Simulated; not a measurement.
**B7C: one candidate of a structure search**

The task: take a trial cell of B7C to zero force and stress.

Computed with an electronic-structure code (DFT PBE, scalar-relativistic, plane waves, PAW, unless a step's input says otherwise).

## (1) The system as given

The structure is cubic, space group Im-3m (No. 229). The conventional cell has a = 5.154 Å, b = 5.154 Å, c = 5.154 Å, α = 90.00°, β = 90.00°, γ = 90.00°. B (site symmetry 4/mmm) has 8 B at 2.23 Å as nearest neighbours. B (site symmetry -3m) is surrounded by 6 B at 2.23 Å and 2 C at 2.23 Å. C (site symmetry m-3m) is surrounded by 8 B at 2.23 Å.

As a file:

```
CELL_PARAMETERS angstrom
-2.57691 2.57691 2.57691
2.57691 -2.57691 2.57691
2.57691 2.57691 -2.57691
ATOMIC_POSITIONS crystal
B 0.00000 0.50000 0.50000
B 0.50000 0.50000 0.00000
B 0.50000 0.00000 0.50000
B 0.00000 0.00000 0.50000
B 0.00000 0.50000 0.00000
B 0.50000 0.00000 0.00000
B 0.50000 0.50000 0.50000
C 0.00000 0.00000 0.00000
```

A structure generator made this guess: species swapped into a database cell of Fe7Co (Im-3m, No. 229), with B on the Fe sites and C on the Co sites. The dimensions are guesses.

## (2) The guess as it stands, on a coarse mesh

Contents of input.yaml:

```yaml
crystal:
  lattice:
    - [-2.5769111, 2.5769111, 2.5769111]
    - [2.5769111, -2.5769111, 2.5769111]
    - [2.5769111, 2.5769111, -2.5769111]
  atoms:
    - { symbol: B, position: [0.0, 0.5, 0.5] }
    - { symbol: B, position: [0.5, 0.5, 0.0] }
    - { symbol: B, position: [0.5, 0.0, 0.5] }
    - { symbol: B, position: [0.0, 0.0, 0.5] }
    - { symbol: B, position: [0.0, 0.5, 0.0] }
    - { symbol: B, position: [0.5, 0.0, 0.0] }
    - { symbol: B, position: [0.5, 0.5, 0.5] }
    - { symbol: C, position: [0.0, 0.0, 0.0] }
basis:
  ecutwfc: 420
kpoints:
  mp_grid: { grid: [6, 6, 6] }
hamiltonian:
  xc: pbe
scf:
  occupations: { method: gaussian, width: 0.1 }
  lower_state_search: "off"
output:
  forces: true
  stress: true
  eigenvalues: true
```

Launch:

```sh
$ dft run input.yaml --threads 1 --pin off --max-ram 2048MiB --backend cpu --events-out ev --progress --plain --runs-dir out
```

Log, shortened:

```text
[...]
SCF converged after 6 iterations
Free energy (F): -1323.317893 eV
[...]
E sigma→0 (E₀):  -1323.306557 eV
Entropy (-TS):   -0.022672 eV (-2.834 meV/atom)
Fermi energy:    8.663846 eV
[...]
--- Forces (eV/Å), atoms counted from 1 ---
  atom   1  B      0.00000000    -0.00000000    -0.00000000
  atom   2  B      0.00000000     0.00000000     0.00000000
  atom   3  B      0.00000000    -0.00000000     0.00000000
  atom   4  B     -0.00000000     0.00000000    -0.00000000
  atom   5  B      0.00000000    -0.00000000     0.00000000
  atom   6  B      0.00000000    -0.00000000    -0.00000000
  atom   7  B     -0.00000000     0.00000000     0.00000000
  atom   8  C     -0.00000000     0.00000000    -0.00000000
[...]
--- Stress (GPa, compression-positive) ---
      -34.220050       0.000000       0.000000
        0.000000     -34.220050       0.000000
        0.000000       0.000000     -34.220050
  P = ⅓ Tr σ = -34.2201 GPa (-342.201 kbar)
--- Band table (eV; the first three rows and the last of 16) ---
  k-point 0: bands = ["-6.4974", "0.9313", "2.0835", "2.0835", "2.0835", "2.3209", "2.3209", "2.3209", "4.5461", "4.5461", "4.5584", "4.5584", "4.5584", "9.0712", "9.0712", "9.0712", "14.0074", "14.2210", "14.2210", "14.2210", "15.4713"]
[...]
```

Wall time 1.2 s (1 thread of Arm Neoverse V2, shared host); peak memory 0.3 GiB.

Read-out: pressure -34.2 GPa, largest force 0.00 eV/Å, gap on this mesh none (metal). A cheap, loose relaxation comes first.

## (3) Spin check on a coarse mesh

input.yaml: that of step 2 with these lines changed.

```diff
@@ -13,3 +13,3 @@
     - { symbol: B, position: [0.5, 0.5, 0.5] }
-    - { symbol: C, position: [0.0, 0.0, 0.0] }
+    - { symbol: C, position: [0.0, 0.0, 0.0], spin: 1.0 }
 basis:
@@ -27 +27,4 @@
   eigenvalues: true
+  populations: true
+magnetization:
+  spin_polarized: true
```

Launch:

```sh
$ dft run input.yaml --threads 1 --pin off --max-ram 2048MiB --backend cpu --events-out ev --progress --plain --runs-dir out
```

Log, shortened:

```text
[...]
SCF converged after 17 iterations
Magnetization: 0.0000 μB (12.5000 up, 12.5000 down)
Absolute magnetization: 0.0000 μB (∫|ρ↑−ρ↓|, with the PAW one-centre terms)
Spin contamination: 0.0000 ħ² per cell (⟨S²⟩ above its minimum at these occupations)
[...]
Free energy (F): -1323.317893 eV
[...]
E sigma→0 (E₀):  -1323.306557 eV
Entropy (-TS):   -0.022672 eV (-2.834 meV/atom)
Fermi energy:    8.663847 eV
[...]
--- Forces (eV/Å), atoms counted from 1 ---
  atom   1  B     -0.00000000    -0.00000000    -0.00000000
  atom   2  B      0.00000000     0.00000000    -0.00000000
  atom   3  B      0.00000000    -0.00000000    -0.00000000
  atom   4  B      0.00000000     0.00000000    -0.00000000
  atom   5  B      0.00000000    -0.00000000    -0.00000000
  atom   6  B      0.00000000    -0.00000000    -0.00000000
  atom   7  B      0.00000000    -0.00000000     0.00000000
  atom   8  C     -0.00000000     0.00000000    -0.00000000
[...]
--- Stress (GPa, compression-positive) ---
      -34.220046       0.000000      -0.000000
       -0.000000     -34.220046      -0.000000
       -0.000000      -0.000000     -34.220046
  P = ⅓ Tr σ = -34.2200 GPa (-342.200 kbar)
--- Band table (eV; the first three rows and the last of 32) ---
  k-point 0 ↑: bands = ["-6.4974", "0.9313", "2.0835", "2.0835", "2.0835", "2.3209", "2.3209", "2.3209", "4.5461", "4.5461", "4.5584", "4.5584", "4.5584", "9.0712", "9.0712", "9.0712", "14.0074", "14.2210", "14.2210", "14.2210", "15.4713"]
[...]
--- Löwdin populations: 8 sites ---
  site symbol       q [e]    m [muB]
     0      B      2.9784     0.0000
     1      B      2.9784     0.0000
     2      B      2.9784     0.0000
     3      B      2.9453     0.0000
     4      B      2.9453     0.0000
     5      B      2.9453     0.0000
     6      B      2.9453     0.0000
     7      C      4.1469     0.0000
  spilling = 0.005461 (of n_electrons = 25.000000)
```

Run time: 5.4 s. Hardware: 1 thread of Arm Neoverse V2, shared host; peak memory 0.31 GiB.

Site by site:

```tsv
atom	Löwdin electrons
B1	2.98
B2	2.98
B3	2.98
B4	2.95
B5	2.95
B6	2.95
B7	2.95
C8	4.15
```

The same cell is solved with trial moments on C. The largest site moment that stays is 0.00 μB and the cell's total 0.00 μB. The workflow keeps spin only above 0.25 μB on a site, so the next run goes without spin.

## (4) Rough relaxation on the coarse mesh

input.yaml: that of step 3 with these lines changed.

```diff
@@ -13,3 +13,3 @@
     - { symbol: B, position: [0.5, 0.5, 0.5] }
-    - { symbol: C, position: [0.0, 0.0, 0.0], spin: 1.0 }
+    - { symbol: C, position: [0.0, 0.0, 0.0] }
 basis:
@@ -27,4 +27,6 @@
   eigenvalues: true
-  populations: true
-magnetization:
-  spin_polarized: true
+relax:
+  adjacent_minimum: "off"
+  f_tol: 0.04
+  max_steps: 70
+  cell: { stress_tol: 0.4 }
```

Launch:

```sh
$ dft run input.yaml --threads 1 --pin off --max-ram 2048MiB --backend cpu --events-out ev --progress --plain --runs-dir out
```

Log:

```text
Warning: RAYON_NUM_THREADS=1 ignored (pool sized by the plan → 1); use --threads N
Engine: dft, aarch64-unknown-linux-gnu
Pseudopotentials: kind: paw
Pseudopotential: B, paw, valence charge 3, recommended cutoff 420 eV (normal), B.paw
Pseudopotential: C, paw, valence charge 4, recommended cutoff 420 eV (normal), C.paw
Functional definition: PBE
  parameter kappa = 0.804
  parameter beta = 0.06672455060314922
  exchange = pbe_x(kappa = kappa, mu = beta*pi^2/3)
  correlation = pbe_c(beta = beta)
Crystal: 8 atoms, lattice volume = 68.448 Å³
Basis set: ecut = 420 eV, 1409 PW (Γ), exchange–correlation on 60×60×60 points (8 copies of the dense FFT grid, shifted against one another)
Bands: 21, of which v1, the nominal top of the filled ones, is band 13 counted from 1 (12 counted from 0)
Symmetry: 48 space group operations
Space group: Im-3m (ITA 229), of the structure as read, at distance tolerance 4.1e-5 Å
k-points: 16 of 216
Non-local potential: B, projectors of the file, l = 0: 2, l = 1: 2, l = 2: 1
Non-local potential: C, projectors of the file, l = 0: 2, l = 1: 2, l = 2: 1
PAW form: soft (Blöchl's): semilocal exchange-correlation on the pseudo side does not see the compensation charge
PAW one-centre angular grid: B, 110 points (default); XC on 64 Gauss nodes
PAW one-centre angular grid: C, 110 points (default); XC on 64 Gauss nodes
Initial density: superposition of atomic densities (neutral atoms: chi_scale 0, normalization atom), corrected by the library's trained network
Initial wavefunctions: pseudopotential atomic-orbital guess
Functional: x = pbe(κ = 0.804, μ = 0.2195149727645171), c = pbe(β = 0.06672455060314922)
SCF iter   1: F=—  HF=-1323.320643 eV  |F-HF|=—  |Δ(HF+E_count)|=         —  Δρ=4.04e-3  dr2=1.80e-2  ethr=1.77e-3  ⟨swp⟩=4.4  Hψ=1387  notcnv=0
preconditioner: auto → Kerker (q_TF=auto, 2.307 Å⁻¹)  [metal: Δε(μ)=0.025 eV  Ē_g=8.545 eV  σ=0.100 eV  W_gap=0.14  n_scr=12 (ndim 8)  ℏωp=22.4 eV  f_vac=0.000  D(μ)=4.49/eV (n_scr^D=42)]
SCF iter   2: F=—  HF=-1323.318489 eV  |F-HF|=—  |Δ(HF+E_count)|=   2.15e-3  Δρ=2.08e-3  dr2=4.92e-3  ethr=7.20e-5  ⟨swp⟩=1.0  Hψ=464  notcnv=0
SCF iter   3: F=—  HF=-1323.317847 eV  |F-HF|=—  |Δ(HF+E_count)|=   6.43e-4  Δρ=2.21e-4  dr2=1.81e-5  ethr=1.97e-5  ⟨swp⟩=2.1  Hψ=425  notcnv=0
SCF iter   4: F=—  HF=-1323.317893 eV  |F-HF|=—  |Δ(HF+E_count)|=   4.64e-5  Δρ=2.92e-5  dr2=9.05e-7  ethr=7.26e-8  ⟨swp⟩=2.5  Hψ=484  notcnv=0
iter 5 did not close the SCF: its close was put off for the readings that it lacked (scf_convergence_deferred on its scf_iter line)
SCF iter   5: F=-1323.317893 eV  HF=-1323.317893 eV  |F-HF|=1.62e-9  |Δ(HF+E_count)|=   9.52e-8  Δρ=2.93e-6  dr2=2.65e-9  ethr=3.62e-9  ⟨swp⟩=2.2  Hψ=441  notcnv=0
SCF iter   6: F=-1323.317893 eV  HF=-1323.317893 eV  |F-HF|=1.55e-11  |Δ(HF+E_count)|=   1.87e-9  Δρ=3.76e-7  dr2=5.54e-11  ethr=1.06e-11  ⟨swp⟩=4.2  Hψ=1188  notcnv=0
SCF 1 converged in 6 iterations: F = -1323.317893 eV  dr2 = 5.54e-11
relax step   1: F+E_penalty+E_count = -1323.31789294 eV  Δ(F+E_penalty+E_count) = +0.000e0 eV  max|allowed force component| = 1.700e-30 eV/Å  Δτ_max = 0.0000 Å  P = -34.220 GPa  Ω = 68.448 Å³  (6 SCF iters, dr2 threshold 1.00e-7 eV, accepted)
Crystal: 8 atoms, lattice volume = 59.127 Å³
Basis set: ecut = 420 eV, 1157 PW (Γ), exchange–correlation on 60×60×60 points (8 copies of the dense FFT grid, shifted against one another)
Initial density: handed on by an earlier stage of this run
Initial wavefunctions: those handed on with the density
iter 1 solved again at ethr=1.04e-4 eV; its pass at ethr=3.10e-3 eV (dr2=2.61e-2 eV) is discarded
SCF iter   1: F=—  HF=-1325.130209 eV  |F-HF|=—  |Δ(HF+E_count)|=         —  Δρ=5.20e-3  dr2=2.50e-2  ethr=1.04e-4  ⟨swp⟩=1.2  Hψ=2245  notcnv=0
preconditioner: auto → none  [insulator: Δε(μ)=0.107 eV  Ē_g=9.576 eV  σ=0.100 eV  W_gap=0.53  n_scr=12 (ndim 8)  ℏωp=24.1 eV  f_vac=0.000  D(μ)=2.56/eV (n_scr^D=18)  ε∞_Penn≈7.4]
SCF iter   2: F=—  HF=-1325.121840 eV  |F-HF|=—  |Δ(HF+E_count)|=   8.37e-3  Δρ=2.02e-3  dr2=2.03e-3  ethr=1.00e-4  ⟨swp⟩=1.9  Hψ=455  notcnv=0
SCF iter   3: F=—  HF=-1325.120726 eV  |F-HF|=—  |Δ(HF+E_count)|=   1.11e-3  Δρ=3.00e-4  dr2=2.40e-5  ethr=8.12e-6  ⟨swp⟩=2.6  Hψ=547  notcnv=0
SCF iter   4: F=—  HF=-1325.120733 eV  |F-HF|=—  |Δ(HF+E_count)|=   6.56e-6  Δρ=5.26e-5  dr2=1.51e-6  ethr=9.59e-8  ⟨swp⟩=2.0  Hψ=533  notcnv=0
iter 5 did not close the SCF: its close was put off for the readings that it lacked (scf_convergence_deferred on its scf_iter line)
SCF iter   5: F=-1325.120732 eV  HF=-1325.120732 eV  |F-HF|=1.56e-9  |Δ(HF+E_count)|=   4.46e-7  Δρ=7.55e-6  dr2=1.46e-8  ethr=6.05e-9  ⟨swp⟩=2.2  Hψ=511  notcnv=0
SCF iter   6: F=-1325.120732 eV  HF=-1325.120732 eV  |F-HF|=3.55e-11  |Δ(HF+E_count)|=  7.46e-10  Δρ=5.78e-7  dr2=6.08e-11  ethr=5.83e-11  ⟨swp⟩=1.5  Hψ=1095  notcnv=0
SCF 2 converged in 6 iterations: F = -1325.120732 eV  dr2 = 6.08e-11
relax step   2: F+E_penalty+E_count = -1325.12073222 eV  Δ(F+E_penalty+E_count) = -1.803e0 eV  max|allowed force component| = 8.980e-30 eV/Å  Δτ_max = 0.0000 Å  P = -25.304 GPa  Ω = 59.127 Å³  energy of the carried Pulay correction = +1.672e-2 eV  (6 SCF iters, dr2 threshold 8.00e-7 eV, accepted)
Crystal: 8 atoms, lattice volume = 50.519 Å³
Basis set: ecut = 420 eV, 959 PW (Γ), exchange–correlation on 60×60×60 points (8 copies of the dense FFT grid, shifted against one another)
iter 1 solved again at ethr=1.37e-4 eV; its pass at ethr=3.10e-3 eV (dr2=3.42e-2 eV) is discarded
SCF iter   1: F=—  HF=-1325.967644 eV  |F-HF|=—  |Δ(HF+E_count)|=         —  Δρ=6.95e-3  dr2=3.33e-2  ethr=1.37e-4  ⟨swp⟩=1.1  Hψ=2253  notcnv=0
preconditioner: auto → Kerker (q_TF=auto, 2.426 Å⁻¹)  [metal: Δε(μ)=0.106 eV  Ē_g=10.868 eV  σ=0.100 eV  W_gap=0.44  n_scr=12 (ndim 8)  ℏωp=26.1 eV  f_vac=0.000  D(μ)=1.52/eV (n_scr^D=12)]
SCF iter   2: F=—  HF=-1325.957928 eV  |F-HF|=—  |Δ(HF+E_count)|=   9.72e-3  Δρ=4.00e-3  dr2=7.12e-3  ethr=1.33e-4  ⟨swp⟩=1.1  Hψ=338  notcnv=0
SCF iter   3: F=—  HF=-1325.955095 eV  |F-HF|=—  |Δ(HF+E_count)|=   2.83e-3  Δρ=8.82e-4  dr2=5.96e-4  ethr=2.85e-5  ⟨swp⟩=2.0  Hψ=541  notcnv=0
SCF iter   4: F=—  HF=-1325.954930 eV  |F-HF|=—  |Δ(HF+E_count)|=   1.65e-4  Δρ=1.95e-4  dr2=1.94e-5  ethr=2.39e-6  ⟨swp⟩=2.2  Hψ=466  notcnv=0
SCF iter   5: F=-1325.954925 eV  HF=-1325.954925 eV  |F-HF|=4.31e-9  |Δ(HF+E_count)|=   4.88e-6  Δρ=1.67e-5  dr2=5.47e-8  ethr=3.20e-9  ⟨swp⟩=3.8  Hψ=1577  notcnv=0
the search or the solves at the SCF's close seem to have found levels that the self-consistency loop had missed (the run counts 1). By its estimate they hold under 1e-12 electrons; where the run keeps them, the occupations were computed again with them
SCF 3 converged in 5 iterations: F = -1325.954925 eV  dr2 = 5.47e-8
relax step   3: F+E_penalty+E_count = -1325.95492500 eV  Δ(F+E_penalty+E_count) = -8.342e-1 eV  max|allowed force component| = 3.366e-30 eV/Å  Δτ_max = 0.0000 Å  P = -1.256 GPa  Ω = 50.519 Å³  energy of the carried Pulay correction = +3.450e-2 eV  (5 SCF iters, dr2 threshold 8.00e-7 eV, accepted)
Crystal: 8 atoms, lattice volume = 50.138 Å³
iter 1 solved again at ethr=4.48e-7 eV; its pass at ethr=3.10e-3 eV (dr2=1.12e-4 eV) is discarded
SCF iter   1: F=—  HF=-1325.956888 eV  |F-HF|=—  |Δ(HF+E_count)|=         —  Δρ=3.90e-4  dr2=1.12e-4  ethr=4.48e-7  ⟨swp⟩=2.1  Hψ=1834  notcnv=0
preconditioner: auto → Kerker (q_TF=auto, 2.430 Å⁻¹)  [metal: Δε(μ)=0.031 eV  Ē_g=10.945 eV  σ=0.100 eV  W_gap=0.18  n_scr=12 (ndim 8)  ℏωp=26.2 eV  f_vac=0.000  D(μ)=1.72/eV (n_scr^D=12)]
SCF iter   2: F=—  HF=-1325.956863 eV  |F-HF|=—  |Δ(HF+E_count)|=   2.51e-5  Δρ=2.16e-4  dr2=2.08e-5  ethr=4.48e-7  ⟨swp⟩=1.1  Hψ=338  notcnv=0
SCF iter   3: F=—  HF=-1325.956855 eV  |F-HF|=—  |Δ(HF+E_count)|=   7.22e-6  Δρ=5.58e-5  dr2=2.00e-6  ethr=8.32e-8  ⟨swp⟩=2.0  Hψ=535  notcnv=0
SCF iter   4: F=-1325.956855 eV  HF=-1325.956855 eV  |F-HF|=2.22e-8  |Δ(HF+E_count)|=   6.22e-7  Δρ=1.00e-5  dr2=5.02e-8  ethr=3.20e-9  ⟨swp⟩=4.9  Hψ=1366  notcnv=0
SCF 4 converged in 4 iterations: F = -1325.956855 eV  dr2 = 5.02e-8
relax step   4: F+E_penalty+E_count = -1325.95685473 eV  Δ(F+E_penalty+E_count) = -1.930e-3 eV  max|allowed force component| = 2.729e-30 eV/Å  Δτ_max = 0.0000 Å  P = +0.354 GPa  Ω = 50.138 Å³  energy of the carried Pulay correction = +3.535e-2 eV  (4 SCF iters, dr2 threshold 8.00e-7 eV, accepted)
Basis set: ecut = 420 eV, 959 PW (Γ), exchange–correlation on 54×54×54 points (8 copies of the dense FFT grid, shifted against one another)
Initial wavefunctions: pseudopotential atomic-orbital guess (no wavefunctions were taken with the density)
iter 1 solved again at ethr=4.82e-8 eV; its pass at ethr=3.10e-3 eV (dr2=1.20e-5 eV) is discarded
SCF iter   1: F=—  HF=-1325.945859 eV  |F-HF|=—  |Δ(HF+E_count)|=         —  Δρ=4.47e-4  dr2=1.10e-5  ethr=4.82e-8  ⟨swp⟩=3.0  Hψ=2262  notcnv=0
preconditioner: auto → Kerker (q_TF=auto, 2.430 Å⁻¹)  [metal: Δε(μ)=0.030 eV  Ē_g=10.946 eV  σ=0.100 eV  W_gap=0.17  n_scr=12 (ndim 8)  ℏωp=26.2 eV  f_vac=0.000  D(μ)=1.73/eV (n_scr^D=12)]
SCF iter   2: F=—  HF=-1325.945885 eV  |F-HF|=—  |Δ(HF+E_count)|=   2.67e-5  Δρ=2.39e-4  dr2=2.91e-6  ethr=4.39e-8  ⟨swp⟩=1.9  Hψ=500  notcnv=0
SCF iter   3: F=—  HF=-1325.945899 eV  |F-HF|=—  |Δ(HF+E_count)|=   1.38e-5  Δρ=1.58e-5  dr2=4.84e-8  ethr=1.16e-8  ⟨swp⟩=2.1  Hψ=536  notcnv=0
SCF iter   4: F=-1325.945899 eV  HF=-1325.945899 eV  |F-HF|=7.74e-10  |Δ(HF+E_count)|=   2.85e-8  Δρ=3.75e-6  dr2=3.56e-9  ethr=2.05e-11  ⟨swp⟩=4.7  Hψ=1163  notcnv=0
SCF 5 converged in 4 iterations: F = -1325.945899 eV  dr2 = 3.56e-9
relax step   5: F+E_penalty+E_count = -1325.94589908 eV  Δ(F+E_penalty+E_count) = +1.096e-2 eV  max|allowed force component| = 7.688e-31 eV/Å  Δτ_max = 0.0000 Å  P = +0.033 GPa  Ω = 50.138 Å³  stress off target by 3.34e-2 GPa  SCF on the basis re-selected at this cell (its energy is not comparable with the rows above)  (4 SCF iters)
basis re-selected at this cell: Δ(F+E_penalty+E_count) = +1.096e-2 eV, ΔP = -0.320 GPa vs the last step (what re-selecting the basis moved, of the pressure what is left beyond the Pulay correction that the steps carried, after the strain that the cell walked since its last selection, with what the two solves' SCF thresholds leave and, on support functions, any second-order correction that the steps lacked; it is no measure of the basis error at this ecutwfc). The dense FFT grid was sized anew with the basis: this SCF ran on 27×27×27 points, the steps before it on 30×30×30, so part of this shift can come from that change (see relax.cell in the input reference). This SCF's stress stands 3.34e-2 GPa from its target on what of the cell is left free (relax.cell.stress_tol is 4.00e-1 GPa) and its largest allowed force component is 7.69e-31 eV/Å (relax.f_tol is 4.00e-2 eV/Å): within both
SCF converged after 4 iterations
Free energy (F): -1325.945899 eV
Harris-Foulkes:  -1325.945899 eV  (|F-HF|=7.74e-10)
Internal energy: -1325.937227 eV  (E = F + TS)
E sigma→0 (E₀):  -1325.941563 eV
Entropy (-TS):   -0.008672 eV (-1.084 meV/atom)
Fermi energy:    13.376911 eV
--- Per-component energies (eV) ---
  E_band       = 142.628656
  E_kinetic    = 410.208984
  E_local      = -57.373243  (includes V_loc(G=0)·N_el)
  E_nonlocal   = 111.554425
  E_hartree    = 12.362798
  E_xc         = -271.156551
  E_vxc        = -324.708095  (∫ρ·V_xc dr)
  E_paw        = -646.078449  (= ΣΔE_a)
  E_vpaw       = -21.778736  (= ΣTr[D̂ρ^β])
  E_aug_tail   = -0.000011  (compensation charges beyond the density's cutoff)
  E_ewald      = -885.455180
  E_smearing   = -0.008672  (= −TS)
  E_closure    = -0.000000  (closes the sum)
  Σ components = -1325.945899   (vs F -1325.945899, Δ=0.00e0)
--- Forces (eV/Å), atoms counted from 1 ---
  atom   1  B     -0.00000000    -0.00000000     0.00000000
  atom   2  B      0.00000000    -0.00000000     0.00000000
  atom   3  B      0.00000000     0.00000000     0.00000000
  atom   4  B      0.00000000     0.00000000    -0.00000000
  atom   5  B      0.00000000    -0.00000000    -0.00000000
  atom   6  B      0.00000000    -0.00000000     0.00000000
  atom   7  B      0.00000000     0.00000000     0.00000000
  atom   8  C      0.00000000    -0.00000000     0.00000000
  max |Σ_I F_I| component: 5.62e-30 eV/Å
--- Stress (GPa, compression-positive) ---
        0.033412       0.000000       0.000000
        0.000000       0.033412       0.000000
       -0.000000       0.000000       0.033412
  P = ⅓ Tr σ = 0.0334 GPa (0.334 kbar)
--- Band table (eV; the first three rows and the last of 16) ---
  k-point 0: bands = ["-5.4875", "4.0559", "4.0559", "4.0559", "4.4607", "4.4607", "4.4607", "4.9315", "8.8728", "8.8728", "8.8735", "8.8735", "8.8735", "13.3571", "13.3571", "13.3571", "20.4023", "20.4023", "20.4023", "21.9246", "21.9246"]
  k-point 1: bands = ["-5.1821", "1.9879", "3.5409", "3.7269", "3.8557", "4.0909", "4.6586", "6.6350", "9.2455", "9.7586", "9.7808", "9.8025", "11.1336", "12.0560", "12.6907", "13.6784", "19.3474", "19.8623", "19.9593", "21.1178", "21.1501"]
  k-point 2: bands = ["-4.2794", "-0.5157", "2.6491", "3.2275", "3.3656", "3.5495", "5.6620", "8.4040", "9.6268", "10.6768", "11.3258", "11.8798", "11.9450", "11.9639", "14.5949", "15.2633", "16.6846", "17.9787", "18.1103", "18.5469", "18.6568"]
  k-point 15: bands = ["-1.4830", "0.5181", "0.5181", "0.5181", "0.6508", "0.6508", "10.3866", "10.3866", "10.3866", "11.0474", "11.0474", "11.0474", "13.3868", "15.8860", "17.6921", "17.6921", "17.6921", "19.6137", "19.6137", "19.6137", "19.6653"]
--- Relaxed structure (4 steps of the walk, 4 accepted, 1 SCFs on fresh bases) ---
  F+E_penalty+E_count = -1325.94589908 eV   max|allowed force component| = 7.688e-31 eV/Å   (the final SCF, on the basis selected at the relaxed cell)
  cell:  # Å, volume = 50.1377 Å³
    - [-2.3229228909773805, 2.3229228909773805, 2.3229228909773805]
    - [2.3229228909773805, -2.3229228909773805, 2.3229228909773805]
    - [2.3229228909773805, 2.3229228909773805, -2.3229228909773805]
  atoms:
    - { symbol: B, position: [-3.16034631445912e-34, 0.5, 0.5] }
    - { symbol: B, position: [0.5, 0.5, 3.700082915321409e-34] }
    - { symbol: B, position: [0.5, 6.105325842825423e-34, 0.5] }
    - { symbol: B, position: [0.0, 0.0, 0.5] }
    - { symbol: B, position: [0.0, 0.5, 0.0] }
    - { symbol: B, position: [0.5, 0.0, 0.0] }
    - { symbol: B, position: [0.5, 0.5, 0.5] }
    - { symbol: C, position: [-3.2478884420400837e-35, -4.3402494236730634e-35, -3.228425440143183e-35] }
```

Run time: 5.8 s. Hardware: 1 thread of Arm Neoverse V2, shared host; peak memory 0.31 GiB.

Step by step:

| step | E - E(step 1) (eV/cell) | largest force component (eV/Å) | pressure (GPa) | volume (Å³) |
| --- | --- | --- | --- | --- |
| 1 | 0.0000 | 0.0000 | -34.22 | 68.45 |
| 2 | -1.8028 | 0.0000 | -25.30 | 59.13 |
| 3 | -2.6370 | 0.0000 | -1.26 | 50.52 |
| 4 | -2.6390 | 0.0000 | 0.35 | 50.14 |
| 5 | -2.6280 | 0.0000 | 0.03 | 50.14 |

Step 1 is the start. Step 5 repeats the geometry before it on a plane-wave basis chosen anew for that cell, so its energy need not be comparable with the rows above.

Lengths and angles in the start's conventional setting:

|  | before | after | change |
| --- | --- | --- | --- |
| a (Å) | 5.154 | 4.646 | -9.9 % |
| b (Å) | 5.154 | 4.646 | -9.9 % |
| c (Å) | 5.154 | 4.646 | -9.9 % |
| volume (Å³/atom) | 8.56 | 6.27 | -26.8 % |
| shortest distance (Å) | 2.232 | 2.012 | -9.9 % |
| space group (0.01 Å) | Im-3m | Im-3m | same |

Forces and stress were held to the start's 48 operations: a distortion of lower symmetry was not tested.

(Continued in part 2 of 2.)
